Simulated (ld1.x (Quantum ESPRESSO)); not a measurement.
# A PAW potential for Ru, from input to tests, part 2 of 2

Aim: build the potential from the settings below, then test how well it stands in for the atom: other configurations, scattering, ghost states and the plane-wave cutoff that it needs.

ld1.x (Quantum ESPRESSO) 7.5; PBE, scalar-relativistic. Earlier steps stand in the parts before.

## Step 3: Testing the new file in other configurations

Input file Ru.test.in:

```
 &input
   title='Ru', zed=44., rel=1, dft='PBE', iswitch=2,
   config='[Kr] 4d7 5s0 5p0'
 /
 &test
   file_pseudo='Ru.UPF', nconf=8,
   configts(1)='4d7 5s0 5p0',
   configts(2)='4d7 5s1 5p0',
   configts(3)='4d6 5s0 5p0',
   configts(4)='4d5 5s0 5p0',
   configts(5)='4d6 5s2 5p0',
   configts(6)='4d7.5 5s0.5 5p0',
   configts(7)='4d7 5s0.5 5p0',
   configts(8)='4d8 5s0 5p0'
 /
```

Command:

```bash
$ ld1.x < Ru.test.in > Ru.test.out
```

Ru.test.out, the pseudopotential blocks:

```text
     ---------------------- Testing the pseudopotential ----------------------

     Ru
     scalar relativistic calculation

     atomic number is 44.00   valence charge is  8.00
     dft =SLA  PW   PBX  PBC   lsd =0 sic =0 latt =0  beta=0.20 tr2=1.0E-14
     mesh =1233 r(mesh) = 101.06970 xmin = -7.00 dx = 0.01250

     n l     nl             e AE (Ry)        e PS (Ry)    De AE-PS (Ry)
     3 2     4D   1( 7.00)       -0.92189       -0.92190        0.00000
     1 0     5S   1( 0.00)       -0.77142       -0.77142        0.00000
     2 1     5P   1( 0.00)       -0.44984       -0.44984        0.00000

     eps = 3.7E-15  iter =  3

     Etot =   -9060.974636 Ry,   -4530.487318 Ha, -123280.840289 eV
     Etotps =  -288.607097 Ry,    -144.303548 Ha,   -3926.699593 eV

     Ekin =      77.627523 Ry,      38.813762 Ha,    1056.176256 eV
     Encl =    -127.072093 Ry,     -63.536046 Ha,   -1728.903900 eV
     Ehrt =      27.291564 Ry,      13.645782 Ha,     371.320647 eV
     Ecxc =    -266.454091 Ry,    -133.227046 Ha,   -3625.292597 eV
     (Ecc =     -18.732925 Ry,      -9.366463 Ha,    -254.874431 eV)

     ---------------------- End of pseudopotential test ----------------------

     ---------------------- Testing the pseudopotential ----------------------

     Ru
     scalar relativistic calculation

     atomic number is 44.00   valence charge is  8.00
     dft =SLA  PW   PBX  PBC   lsd =0 sic =0 latt =0  beta=0.20 tr2=1.0E-14
     mesh =1233 r(mesh) = 101.06970 xmin = -7.00 dx = 0.01250

     n l     nl             e AE (Ry)        e PS (Ry)    De AE-PS (Ry)
     3 2     4D   1( 7.00)       -0.38235       -0.38279        0.00044
     1 0     5S   1( 1.00)       -0.31159       -0.31129       -0.00029
     2 1     5P   1( 0.00)       -0.06706       -0.06694       -0.00012

     eps = 2.2E-15  iter =  9

     Etot =   -9061.510603 Ry,   -4530.755302 Ha, -123288.132501 eV
     Etotps =  -289.143011 Ry,    -144.571505 Ha,   -3933.991075 eV
     dEtot_ae =      -0.535968 Ry
     dEtot_ps =      -0.535914 Ry,   Delta E=      -0.000054 Ry

     Ekin =      77.779076 Ry,      38.889538 Ha,    1058.238246 eV
     Encl =    -131.581655 Ry,     -65.790827 Ha,   -1790.259616 eV
     Ehrt =      31.397983 Ry,      15.698992 Ha,     427.191326 eV
     Ecxc =    -266.738416 Ry,    -133.369208 Ha,   -3629.161031 eV
     (Ecc =     -18.732925 Ry,      -9.366463 Ha,    -254.874431 eV)

     ---------------------- End of pseudopotential test ----------------------

     ---------------------- Testing the pseudopotential ----------------------

     Ru
     scalar relativistic calculation

     atomic number is 44.00   valence charge is  8.00
     dft =SLA  PW   PBX  PBC   lsd =0 sic =0 latt =0  beta=0.20 tr2=1.0E-14
     mesh =1233 r(mesh) = 101.06970 xmin = -7.00 dx = 0.01250

     n l     nl             e AE (Ry)        e PS (Ry)    De AE-PS (Ry)
     3 2     4D   1( 6.00)       -1.77401       -1.78681        0.01280  !
     1 0     5S   1( 0.00)       -1.40128       -1.40362        0.00235
     2 1     5P   1( 0.00)       -0.98924       -0.99050        0.00126

     eps = 2.3E-15  iter =  7

     Etot =   -9059.637961 Ry,   -4529.818980 Ha, -123262.653900 eV
     Etotps =  -287.265220 Ry,    -143.632610 Ha,   -3908.442425 eV
     dEtot_ae =       1.336675 Ry
     dEtot_ps =       1.341877 Ry,   Delta E=      -0.005202 Ry

     Ekin =      74.589711 Ry,      37.294855 Ha,    1014.844714 eV
     Encl =    -117.812725 Ry,     -58.906362 Ha,   -1602.923779 eV
     Ehrt =      21.516560 Ry,      10.758280 Ha,     292.747711 eV
     Ecxc =    -265.558766 Ry,    -132.779383 Ha,   -3613.111071 eV
     (Ecc =     -18.732925 Ry,      -9.366463 Ha,    -254.874431 eV)

     ---------------------- End of pseudopotential test ----------------------

     ---------------------- Testing the pseudopotential ----------------------

     Ru
     scalar relativistic calculation

     atomic number is 44.00   valence charge is  8.00
     dft =SLA  PW   PBX  PBC   lsd =0 sic =0 latt =0  beta=0.20 tr2=1.0E-14
     mesh =1233 r(mesh) = 101.06970 xmin = -7.00 dx = 0.01250

     n l     nl             e AE (Ry)        e PS (Ry)    De AE-PS (Ry)
     3 2     4D   1( 5.00)       -2.74533       -2.78768        0.04235  !
     1 0     5S   1( 0.00)       -2.11289       -2.12488        0.01199  !
     2 1     5P   1( 0.00)       -1.61922       -1.62771        0.00849  !

     eps = 6.2E-16  iter =  7

     Etot =   -9057.387242 Ry,   -4528.693621 Ha, -123232.031306 eV
     Etotps =  -284.988295 Ry,    -142.494148 Ha,   -3877.463291 eV
     dEtot_ae =       3.587394 Ry
     dEtot_ps =       3.618801 Ry,   Delta E=      -0.031407 Ry

     Ekin =      69.239054 Ry,      34.619527 Ha,     942.045324 eV
     Encl =    -105.673576 Ry,     -52.836788 Ha,   -1437.762243 eV
     Ehrt =      15.856009 Ry,       7.928004 Ha,     215.731992 eV
     Ecxc =    -264.409783 Ry,    -132.204891 Ha,   -3597.478364 eV
     (Ecc =     -18.732925 Ry,      -9.366463 Ha,    -254.874431 eV)

     ---------------------- End of pseudopotential test ----------------------

     ---------------------- Testing the pseudopotential ----------------------

     Ru
     scalar relativistic calculation

     atomic number is 44.00   valence charge is  8.00
     dft =SLA  PW   PBX  PBC   lsd =0 sic =0 latt =0  beta=0.20 tr2=1.0E-14
     mesh =1233 r(mesh) = 101.06970 xmin = -7.00 dx = 0.01250

     n l     nl             e AE (Ry)        e PS (Ry)    De AE-PS (Ry)
     3 2     4D   1( 6.00)       -0.56373       -0.57098        0.00725  !
     1 0     5S   1( 2.00)       -0.38127       -0.38075       -0.00053
     2 1     5P   1( 0.00)       -0.09996       -0.09943       -0.00054

     eps = 6.5E-16  iter =  9

     Etot =   -9061.385604 Ry,   -4530.692802 Ha, -123286.431803 eV
     Etotps =  -289.014239 Ry,    -144.507119 Ha,   -3932.239042 eV
     dEtot_ae =      -0.410969 Ry
     dEtot_ps =      -0.407142 Ry,   Delta E=      -0.003827 Ry

     Ekin =      76.245811 Ry,      38.122906 Ha,    1037.377110 eV
     Encl =    -128.969732 Ry,     -64.484866 Ha,   -1754.722601 eV
     Ehrt =      30.042119 Ry,      15.021060 Ha,     408.743856 eV
     Ecxc =    -266.332437 Ry,    -133.166219 Ha,   -3623.637407 eV
     (Ecc =     -18.732925 Ry,      -9.366463 Ha,    -254.874431 eV)

     ---------------------- End of pseudopotential test ----------------------

     ---------------------- Testing the pseudopotential ----------------------

     Ru
     scalar relativistic calculation

     atomic number is 44.00   valence charge is  8.00
     dft =SLA  PW   PBX  PBC   lsd =0 sic =0 latt =0  beta=0.20 tr2=1.0E-14
     mesh =1233 r(mesh) = 101.06970 xmin = -7.00 dx = 0.01250

     n l     nl             e AE (Ry)        e PS (Ry)    De AE-PS (Ry)
     3 2     4D   1( 7.50)       -0.30249       -0.30154       -0.00096
     1 0     5S   1( 0.50)       -0.27921       -0.27949        0.00028
     2 1     5P   1( 0.00)       -0.05202       -0.05225        0.00024

     eps = 1.7E-15  iter = 10

     Etot =   -9061.533934 Ry,   -4530.766967 Ha, -123288.449923 eV
     Etotps =  -289.166111 Ry,    -144.583055 Ha,   -3934.305363 eV
     dEtot_ae =      -0.559298 Ry
     dEtot_ps =      -0.559014 Ry,   Delta E=      -0.000284 Ry

     Ekin =      78.314812 Ry,      39.157406 Ha,    1065.527295 eV
     Encl =    -132.599900 Ry,     -66.299950 Ha,   -1804.113543 eV
     Ehrt =      32.028969 Ry,      16.014484 Ha,     435.776323 eV
     Ecxc =    -266.909992 Ry,    -133.454996 Ha,   -3631.495438 eV
     (Ecc =     -18.732925 Ry,      -9.366463 Ha,    -254.874431 eV)

     ---------------------- End of pseudopotential test ----------------------

     ---------------------- Testing the pseudopotential ----------------------

     Ru
     scalar relativistic calculation

     atomic number is 44.00   valence charge is  8.00
     dft =SLA  PW   PBX  PBC   lsd =0 sic =0 latt =0  beta=0.20 tr2=1.0E-14
     mesh =1233 r(mesh) = 101.06970 xmin = -7.00 dx = 0.01250

     n l     nl             e AE (Ry)        e PS (Ry)    De AE-PS (Ry)
     3 2     4D   1( 7.00)       -0.64088       -0.64104        0.00015
     1 0     5S   1( 0.50)       -0.53337       -0.53320       -0.00017
     2 1     5P   1( 0.00)       -0.24815       -0.24806       -0.00009

     eps = 6.3E-15  iter =  9

     Etot =   -9061.300168 Ry,   -4530.650084 Ha, -123285.269375 eV
     Etotps =  -288.932648 Ry,    -144.466324 Ha,   -3931.128941 eV
     dEtot_ae =      -0.325532 Ry
     dEtot_ps =      -0.325551 Ry,   Delta E=       0.000019 Ry

     Ekin =      77.772412 Ry,      38.886206 Ha,    1058.147573 eV
     Encl =    -129.473967 Ry,     -64.736984 Ha,   -1761.583064 eV
     Ehrt =      29.370626 Ry,      14.685313 Ha,     399.607723 eV
     Ecxc =    -266.601719 Ry,    -133.300859 Ha,   -3627.301172 eV
     (Ecc =     -18.732925 Ry,      -9.366463 Ha,    -254.874431 eV)

     ---------------------- End of pseudopotential test ----------------------

     ---------------------- Testing the pseudopotential ----------------------

     Ru
     scalar relativistic calculation

     atomic number is 44.00   valence charge is  8.00
     dft =SLA  PW   PBX  PBC   lsd =0 sic =0 latt =0  beta=0.20 tr2=1.0E-14
     mesh =1233 r(mesh) = 101.06970 xmin = -7.00 dx = 0.01250

     n l     nl             e AE (Ry)        e PS (Ry)    De AE-PS (Ry)
     3 2     4D   1( 8.00)       -0.23162       -0.23043       -0.00119
     1 0     5S   1( 0.00)       -0.24960       -0.25073        0.00113
     2 1     5P   1( 0.00)       -0.03818       -0.03892        0.00075

     eps = 3.1E-17  iter =  9

     Etot =   -9061.535057 Ry,   -4530.767529 Ha, -123288.465213 eV
     Etotps =  -289.166249 Ry,    -144.583125 Ha,   -3934.307249 eV
     dEtot_ae =      -0.560422 Ry
     dEtot_ps =      -0.559152 Ry,   Delta E=      -0.001269 Ry

     Ekin =      78.714812 Ry,      39.357406 Ha,    1070.969576 eV
     Encl =    -133.428305 Ry,     -66.714153 Ha,   -1815.384577 eV
     Ehrt =      32.605680 Ry,      16.302840 Ha,     443.622872 eV
     Ecxc =    -267.058436 Ry,    -133.529218 Ha,   -3633.515120 eV
     (Ecc =     -18.732925 Ry,      -9.366463 Ha,    -254.874431 eV)

     ---------------------- End of pseudopotential test ----------------------
```

Energies count from the reference configuration 4d7 5s0 5p0; the error is all-electron less pseudo.

```csv
valence configuration,charge,ΔE all-electron (eV),error AE − PS (meV)
4d7 5s1 5p0,0,-7.292,-0.7
4d6 5s0 5p0,+2,18.186,-71
4d5 5s0 5p0,+3,48.809,-427
4d6 5s2 5p0,0,-5.592,-52
4d7.5 5s0.5 5p0,0,-7.610,-3.9
4d7 5s0.5 5p0,+0.5,-4.429,+0.3
4d8 5s0 5p0,0,-7.625,-17
```

## Step 4: Logarithmic derivatives

Taken from the files of the generation run. The phase is arctan(r·u′/u) with u = r·R, unwrapped, with energies in Ry. A pole is an energy at which the radial function vanishes at the test radius. The pseudo phase is shifted by a multiple of π to meet the all-electron one at the reference energy. Levels narrower than the energy grid can be missing from the poles. Left out: s, where the overlap operator is not positive , so their phases aren't trusted. The last column is the largest difference on the grid between −1 and +1 Ry.

```tsv
channel	radius (bohr)	reference (Ry)	poles AE	poles PS	window around the reference with phases within 0.05 rad (Ry)	largest difference near zero (rad)
p	3.00	-0.45	1.64	1.62, 4.74	below 2.9	0.000
d	3.00	-0.92	-0.74, 3.55	-0.74, 3.55	the whole range	0.000
```

Phases (rad) along the scan:

```
E (Ry)    p AE    p PS    d AE    d PS
 -3.00   1.351   1.346   1.360   1.360
 -2.52   1.320   1.317   1.334   1.334
 -2.04   1.276   1.274   1.293   1.293
 -1.56   1.204   1.204   1.203   1.203
 -1.08   1.063   1.062   0.406   0.406
 -0.60   0.665   0.665  -1.676  -1.676
 -0.12  -0.534  -0.534  -1.849  -1.849
  0.36  -1.218  -1.218  -2.028  -2.028
  0.84  -1.427  -1.427  -2.463  -2.463
  1.32  -1.526  -1.527  -3.664  -3.663
  1.80  -1.590  -1.594  -4.317  -4.317
  2.28  -1.643  -1.653  -4.523  -4.523
  2.76  -1.695  -1.729  -4.621  -4.621
  3.24  -1.762  -1.909  -4.682  -4.682
  3.72  -1.869  -3.715  -4.728  -4.728
  4.20  -2.114  -4.576  -4.769  -4.770
  4.68  -3.008  -4.703  -4.813  -4.814
```

## Step 5: Cutoff and ghost test in a Bessel basis

A separate test, outside the generator: the pseudo-atom's Hamiltonian at the reference potential is diagonalised in spherical Bessel functions j_l(qr) that vanish at 20 bohr, with q² up to the cutoff.

No cutoffs are read. The overlap operator is not positive in s (lowest eigenvalue -0.158), so the test is not defined there. Ghost test: ghost state, bound below the all-electron valence or empty levels of the same l: p at -105.5 eV (s not tested).

## Step 6: What came out

The summary covers parts 1 to 2.

| quantity | value |
| --- | --- |
| cutoffs | not determined |
| bound ghosts | p at -105.53 eV |
| largest test error (AE − PS) | -427 meV, for 4d5 5s0 5p0 |
| largest phase difference near zero energy, channels read | 0.000 rad |
| lowest eigenvalue of the overlap (Bessel basis) | -0.158 (s) |
| density cutoff estimated by the generator | 266 Ry |

**Reading.** It has a bound ghost (p), a state that the atom doesn't have, and that rules the file out. The overlap operator is not positive definite in s, so a plane-wave run would break down once the basis is large enough. The worst unpolarised test, 4d5 5s0 5p0, is off by 427 meV on 48.8 eV; by total energies transferability rates as poor. That test lies far up in energy; among those under 40 eV, nearer to bonding, the largest error is 71 meV. No cutoffs are read. Near zero energy the phases of the channels with partial waves that could be evaluated agree within 0.001 rad. These are tests on the free atom; a crystal test is still owed.

The run behind this took 2 s (wall time) on one thread (processor not recorded).
